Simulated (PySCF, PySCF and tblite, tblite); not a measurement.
# C₇H₁₅B: conformers and averaged spectra, part 4 of 4

PySCF and tblite. Atoms count from 0. Earlier steps stand in the parts before.

## 15. Couplings, conformer 3: B3LYP/pcSseg-1+pcJ-1

What the job is given:

```
{"job": {"xc": "B3LYP", "basis": {"default": "pcSseg-1", "H": "pcJ-1", "B": "pcJ-1"}, "nuclei": ["H", "F", "P", "Si", "B"], "kind": "j"}, "charge": 0, "multiplicity": 1}
C     -2.962673     0.696880     0.621697
C     -2.122067    -0.496805     0.188733
B     -0.579783    -0.288192    -0.041359
C      0.201454     1.019897     0.357550
C      1.538629     1.125402    -0.373806
C      2.453630    -0.083006    -0.136878
C      1.713004    -1.429769    -0.016177
C      0.318873    -1.429869    -0.653339
H     -4.020632     0.432602     0.776026
H     -2.935435     1.502632    -0.129415
H     -2.593158     1.128815     1.565296
H     -2.184620    -1.307853     0.944029
H     -2.541768    -0.973633    -0.718016
H     -0.408279     1.931201     0.237816
H      0.366582     0.940457     1.454108
H      2.077760     2.048662    -0.105208
H      1.330746     1.213095    -1.454355
H      3.044700     0.079655     0.779712
H      3.189707    -0.130463    -0.955980
H      2.339349    -2.233175    -0.436739
H      1.596996    -1.685239     1.051086
H      0.401499    -1.202443    -1.737025
H     -0.148832    -2.427103    -0.601461
```

Output:

```text
coarse grid: 17992 points
cycle   1  E = -300.4690632660  dE =  5.421e-01  |g| = 6.213e-01  |ddm| = 3.617e+00
cycle   2  E = -300.4072038649  dE =  6.186e-02  |g| = 7.906e-01  |ddm| = 1.324e+00
cycle   3  E = -300.5750299495  dE = -1.678e-01  |g| = 5.877e-02  |ddm| = 8.255e-01
cycle   4  E = -300.5756905792  dE = -6.606e-04  |g| = 2.417e-02  |ddm| = 8.906e-02
cycle   5  E = -300.5758160607  dE = -1.255e-04  |g| = 8.810e-03  |ddm| = 2.799e-02
cycle   6  E = -300.5758356558  dE = -1.960e-05  |g| = 1.083e-03  |ddm| = 8.334e-03
cycle   7  E = -300.5758359482  dE = -2.923e-07  |g| = 2.565e-04  |ddm| = 1.216e-03
final grid: 170248 points
cycle   8  E = -300.6394056159  dE = -7.561e-05  |g| = 7.610e-03  |ddm| = 3.754e-02
cycle   9  E = -300.6393972379  dE =  8.378e-06  |g| = 9.401e-03  |ddm| = 1.337e-02
cycle  10  E = -300.6394196947  dE = -2.246e-05  |g| = 6.160e-04  |ddm| = 8.138e-03
cycle  11  E = -300.6394197672  dE = -7.252e-08  |g| = 2.873e-04  |ddm| = 9.575e-04
cycle  12  E = -300.6394197875  dE = -2.029e-08  |g| = 5.525e-05  |ddm| = 2.916e-04
cycle  13  E = -300.6394197882  dE = -7.105e-10  |g| = 1.462e-05  |ddm| = 5.904e-05
converged SCF energy = -300.6394197882

Indirect spin-spin couplings (Hz)
  i      j    bonds     total        FC       PSO       DSO        SD
  2 B    8 H    3     10.220    10.307     0.331    -0.434     0.017
  2 B    9 H    3      2.146     2.285    -0.187     0.066    -0.018
  2 B   10 H    3      1.890     2.105    -0.264     0.070    -0.021
  2 B   11 H    2     -5.551    -5.611    -0.219     0.075     0.204
  2 B   12 H    2     -5.068    -4.828    -0.350    -0.008     0.118
  2 B   13 H    2     -4.383    -4.094    -0.326    -0.057     0.094
  2 B   14 H    2     -4.561    -4.830    -0.120     0.118     0.271
  2 B   15 H    3      7.644     7.751     0.338    -0.453     0.008
  2 B   16 H    3      2.476     2.547    -0.225     0.171    -0.016
  2 B   17 H    4     -0.451    -0.306     0.110    -0.234    -0.020
  2 B   18 H    4     -0.514    -0.344     0.172    -0.321    -0.021
  2 B   19 H    3      7.870     7.958     0.353    -0.451     0.010
  2 B   20 H    3      2.713     2.691    -0.161     0.186    -0.001
  2 B   21 H    2     -4.458    -4.724    -0.095     0.095     0.266
  2 B   22 H    2     -4.702    -4.295    -0.375    -0.099     0.067
  8 H    9 H    2    -14.086   -13.938     2.371    -2.519         -
  8 H   10 H    2    -14.055   -13.904     2.364    -2.514         -
  8 H   11 H    3      4.484     4.645     0.383    -0.544         -
  8 H   12 H    3      4.448     4.602     0.365    -0.519         -
  8 H   14 H    5     -0.206    -0.080     0.735    -0.861         -
  8 H   21 H    5     -0.170    -0.062     0.688    -0.796         -
  9 H   10 H    2    -14.747   -14.630     2.232    -2.349         -
  9 H   11 H    3     16.935    17.335     2.323    -2.723         -
  9 H   12 H    3      3.169     3.331     0.484    -0.647         -
  9 H   14 H    5     -0.176    -0.100     0.299    -0.376         -
 10 H   11 H    3      3.808     3.948     0.384    -0.525         -
 10 H   12 H    3     17.314    17.713     2.326    -2.726         -
 10 H   13 H    5      0.305     0.099    -1.279     1.486         -
 11 H   12 H    2    -22.178   -22.270     1.732    -1.640         -
 11 H   13 H    4      1.369     1.527     0.889    -1.047         -
 11 H   14 H    4      3.847     3.857    -0.054     0.043         -
 11 H   15 H    5     -0.379    -0.242     0.885    -1.022         -
 11 H   21 H    4      4.587     4.717     0.884    -1.014         -
 11 H   22 H    4      0.362     0.219    -0.922     1.065         -
 12 H   13 H    4      0.328     0.464     0.657    -0.793         -
 12 H   14 H    4      0.831     1.015     1.180    -1.363         -
 12 H   15 H    5      0.393     0.533     0.876    -1.016         -
 12 H   19 H    5      0.219     0.304     0.655    -0.740         -
 12 H   21 H    4      1.650     1.591    -0.408     0.467         -
 12 H   22 H    4      0.557     0.433    -0.815     0.939         -
 13 H   14 H    2    -20.678   -20.805     1.655    -1.528         -
 13 H   15 H    3      3.333     3.418     0.108    -0.193         -
 13 H   16 H    3      2.879     2.965     0.181    -0.267         -
 13 H   17 H    4     -0.732    -0.529     1.123    -1.327         -
 13 H   18 H    4      1.155     1.360     1.377    -1.582         -
 13 H   19 H    5     -0.909    -0.683     1.379    -1.605         -
 13 H   20 H    5     -0.207    -0.031     1.026    -1.203         -
 13 H   21 H    4      1.478     1.615     0.671    -0.808         -
 13 H   22 H    4     -0.944    -0.743     1.301    -1.502         -
 14 H   15 H    3      5.740     5.865     0.274    -0.398         -
 14 H   16 H    3     16.870    17.237     2.192    -2.559         -
 14 H   18 H    4     -0.649    -0.409     1.348    -1.588         -
 14 H   19 H    5      0.378     0.566     1.067    -1.256         -
 14 H   20 H    5      0.269     0.129    -1.048     1.187         -
 14 H   21 H    4      2.235     2.448     1.247    -1.460         -
 14 H   22 H    4      1.137     1.304     0.896    -1.063         -
 15 H   16 H    2    -14.974   -14.971     1.793    -1.796         -
 15 H   17 H    3      9.142     9.127    -0.262     0.276         -
 15 H   18 H    3      0.704     0.869     0.574    -0.739         -
 15 H   19 H    4     -0.494    -0.282     1.434    -1.646         -
 15 H   20 H    4     -0.610    -0.392     1.041    -1.258         -
 15 H   22 H    5     -0.652    -0.422     1.426    -1.656         -
 16 H   17 H    3     13.638    14.021     2.088    -2.471         -
 16 H   18 H    3      9.803     9.773    -0.394     0.424         -
 16 H   19 H    4     -0.620    -0.427     0.782    -0.975         -
 16 H   20 H    4     -0.490    -0.229     1.383    -1.645         -
 16 H   21 H    5      0.257     0.006    -1.605     1.857         -
 16 H   22 H    5     -0.186    -0.021     0.969    -1.133         -
 17 H   18 H    2    -15.860   -15.846     1.873    -1.887         -
 17 H   19 H    3      0.798     1.026     0.936    -1.165         -
 17 H   20 H    3     12.478    12.403    -0.605     0.680         -
 17 H   21 H    4     -0.729    -0.479     1.400    -1.650         -
 17 H   22 H    4      0.513     0.725     1.362    -1.574         -
 18 H   19 H    3     11.878    11.828    -0.430     0.480         -
 18 H   20 H    3     10.344    10.708     1.899    -2.264         -
 18 H   22 H    4     -0.637    -0.426     1.182    -1.393         -
 19 H   20 H    2    -15.401   -15.393     1.802    -1.810         -
 19 H   21 H    3      7.172     7.297     0.249    -0.373         -
 19 H   22 H    3      3.147     3.238     0.124    -0.215         -
 20 H   21 H    3     18.010    18.381     2.207    -2.578         -
 20 H   22 H    3      3.225     3.317     0.181    -0.273         -
 21 H   22 H    2    -18.387   -18.475     1.797    -1.709         -
```

It took 1.8 min on 1 thread of Intel Xeon, shared host; peak memory 1.6 GiB.

In short: HOMO -7.45 eV, LUMO -0.42 eV; dipole 0.09 D.

## 16. Boltzmann average: properties at PBE0/pcSseg-1 in chloroform

What the job is given:

```
{"job": {"study": "conf", "smiles": "CCB1CCCCC1", "search": {"seed": 5710, "n_embed": 90, "ff_keep": 18, "window": 3.0, "nmax": 6, "temps": [250, 273.15, 298.15, 323.15, 373.15], "t_ref": 298.15, "order": 0.002, "geom": true}, "level": {"nmr": {"xc": "PBE0", "basis": "pcSseg-1", "solvent": "chloroform"}, "sp": {"xc": "B3LYP", "basis": "def2-SVPD", "solvent": "chloroform"}, "j": {"xc": "B3LYP", "basis": {"default": "pcSseg-1", "H": "pcJ-1", "B": "pcJ-1"}, "nuclei": ["H", "F", "P", "Si", "B"], "top": 4}}, "kind": "conf"}, "charge": 0, "multiplicity": 1}
C      2.860152    -1.100601     0.462706
C      2.025493     0.068423    -0.043927
B      0.455947    -0.071529    -0.068707
C     -0.436826     1.218556    -0.225242
C     -1.862642     0.975600    -0.722069
C     -2.501348    -0.241297    -0.059930
C     -1.719229    -1.521390    -0.336339
C     -0.274484    -1.446123     0.160945
H      2.630879    -1.332662     1.515109
H      3.941250    -0.900055     0.402202
H      2.667194    -2.017963    -0.115137
H      2.295011     1.004425     0.479797
H      2.282803     0.289820    -1.101701
H     -0.474151     1.609451     0.815455
H      0.072900     2.015000    -0.794233
H     -1.844615     0.811691    -1.814733
H     -2.493229     1.866601    -0.564165
H     -3.541695    -0.355784    -0.406259
H     -2.559319    -0.074983     1.032229
H     -2.242769    -2.386742     0.103557
H     -1.714600    -1.698653    -1.426919
H     -0.255962    -1.533584     1.270581
H      0.323598    -2.307511    -0.180355
```

Output:

```text
conformer  sym    E(xTB)   E(DFT)   G(298.15 K)  weight  dipole/D
    1     C1      0.000    0.000    0.000   0.8656    0.112
    2     Cs      0.343    0.513    1.116   0.1315    0.141
    3     C1      2.945    3.544    3.384   0.0029    0.099

mean shielding (ppm) by class
class atoms           250 K   273.15 K   298.15 K   323.15 K   373.15 K
  0 C  0            175.446    175.472    175.497    175.519    175.555
  1 C  1            160.941    160.975    161.009     161.04    161.091
  2 B  2             14.719     14.735     14.748     14.757     14.764
  3 C  3,7          157.287    157.276    157.266     157.26    157.257
  4 C  4,6          158.284    158.283    158.286    158.294    158.322
  5 C  5            154.777    154.786    154.798    154.813    154.853
  6 H  8,9,10        30.296     30.297     30.299       30.3     30.302
  7 H  11,12         30.151     30.153     30.155     30.156     30.158
  8 H  13,14,21      30.091     30.091     30.091     30.091     30.092
  9 H  15,16,19      29.741     29.741     29.741     29.742     29.742
 10 H  17,18         29.797     29.797     29.796     29.796     29.795
```

The search (ETKDG and KDG, UFF, GFN2-xTB) embedded 90 structures, kept 8 distinct ones after the force field and 5 after xTB; 3 were carried on (window 3.0 kcal/mol at the search's own energies). Energies: B3LYP/def2-SVPD in chloroform with D3(BJ).

Conformer by conformer (298 K):

```csv
no.,group,mirror pair,ΔE xTB,ΔE DFT,ΔG,weight (%),μ (D),C0–C1–B2–C3 (°),"A, B, C (GHz)"
1,C1,yes,0.00,0.00,0.00,86.6,0.11,164,"3.68, 1.25, 0.99"
2,Cs,no,0.34,0.51,1.12,13.2,0.14,91,"3.39, 1.30, 1.09"
3,C1,yes,2.94,3.54,3.38,0.3,0.10,10,"3.73, 1.24, 1.00"
```

Energies in kcal/mol. ΔG holds xTB vibrations and rotation, symmetry numbers and mirror pairs.

Weights (%) by temperature:

```csv
no.,250 K,273 K,298 K,323 K,373 K
1,89.1,87.8,86.6,85.4,83.2
2,10.8,12.0,13.2,14.2,15.8
3,0.1,0.2,0.3,0.4,0.9
```

Other ways of weighting, at the same temperature:

```csv
scheme,1,2,3,mean μ (D)
DFT free energy,87,13,0,0.12
"DFT energy, symmetry counted",82,17,0,0.12
DFT energy alone,70,30,0,0.12
"xTB energy, symmetry counted",78,22,1,0.12
xTB free energy,83,17,1,0.12
lowest conformer only,100,0,0,0.11
equal weights,33,33,33,0.12
conformers found from three starts alone,87,13,0,0.12
```

Shifts against references run at the same level (1H TMS 31.25, 13C TMS 185.2, 11B BF3·OEt2 101.2 ppm of shielding), by class of atoms, at 298 K:

```csv
atoms,environment,no. 1,no. 2,no. 3,average
C5,sp3 CH2 in a ring,30.4,30.1,23.2,30.4
"C3, C7",sp3 CH2 bonded to B,27.8,28.9,24.2,27.9
"C4, C6",sp3 CH2 in a ring,26.8,27.4,18.8,26.9
C1,sp3 CH2 bonded to B,24.5,21.6,24.1,24.2
C0,methyl carbon,10.0,7.7,10.7,9.7
"H15, H16, H19, H20",hydrogen on an sp3 CH2 in a ring,1.50,1.51,1.38,1.51
"H17, H18",hydrogen on an sp3 CH2 in a ring,1.45,1.45,1.62,1.45
"H13, H14, H21, H22",hydrogen on an sp3 CH2 bonded to B,1.16,1.16,1.06,1.16
"H11, H12",hydrogen on an sp3 CH2 bonded to B,1.11,0.96,1.29,1.09
"H8, H9, H10",hydrogen on a methyl carbon,0.96,0.85,1.02,0.95
B2,"boron bonded to 3 C, in a 6-membered ring",86.7,85.0,91.1,86.4
```

Couplings (Hz, B3LYP/pcSseg-1+pcJ-1; one pair named for each class), from conformers that hold 100 % of the weight:

```csv
pair,bonds,no. 1,no. 2,no. 3,average
H13–H14,2,-20.4,-20.5,-19.5,-20.4
H11–H12,2,-21.6,-10.8,-22.2,-20.1
H17–H18,2,-15.0,-15.1,-15.9,-15.1
H15–H16,2,-15.0,-15.0,-15.2,-15.0
H8–H9,2,-14.3,-14.4,-14.3,-14.3
B2–H11,2,-5.4,-5.2,-5.3,-5.4
B2–H13,2,-5.2,-5.1,-4.5,-5.2
H15–H18,3,9.1,9.1,6.4,9.1
H8–H11,3,8.3,9.3,8.4,8.5
H13–H15,3,8.3,8.2,10.3,8.3
H13–H16,3,6.8,6.8,4.8,6.8
B2–H8,3,4.6,4.7,4.8,4.6
B2–H15,3,3.9,3.8,5.2,3.9
H15–H17,3,3.4,3.4,10.8,3.4
H13–H21,4,4.3,4.3,1.3,4.3
H11–H14,4,2.2,0.4,2.3,1.9
H11–H13,4,1.5,0.5,1.1,1.4
H13–H18,4,0.9,0.9,0.4,0.9
H15–H20,4,0.6,0.6,-0.6,0.6
H13–H17,4,-0.5,-0.5,-0.7,-0.5
```

Effective distances for nuclear Overhauser effects, ⟨r⁻⁶⟩^(−1/6) over all pairs of two classes (Å): H15···H17 2.57; H8···H11 2.65; H13···H15 2.88; H11···H13 3.14; H8···H13 3.27; H13···H17 3.27.

## 17. Outcome

What follows sums up all 4 parts.

```
                                         quantity                                                value
                                       conformers  3; the first in weight is no. 1 (C1), 87 % at 298 K
                          root-mean-square dipole                                               0.12 D
averaged 13C shifts (PBE0/pcSseg-1 in chloroform)                      30.4, 27.9, 26.9, 24.2, 9.7 ppm
 averaged 1H shifts (PBE0/pcSseg-1 in chloroform)                     1.51, 1.45, 1.16, 1.09, 0.95 ppm
```

What this shows: At 298 K conformer 1 holds 87 % of the ensemble (89 % at 250 K, 83 % at 373 K). Among conformers over 5 %, C1 differs by 2.9 ppm, while the average moves by 0.2 ppm from 250 to 373 K. Among vicinal couplings, H15–H17 differs most between the conformers listed (3.4 for no. 1, 3.4 for no. 2, 10.8 for no. 3; average 3.4 Hz).
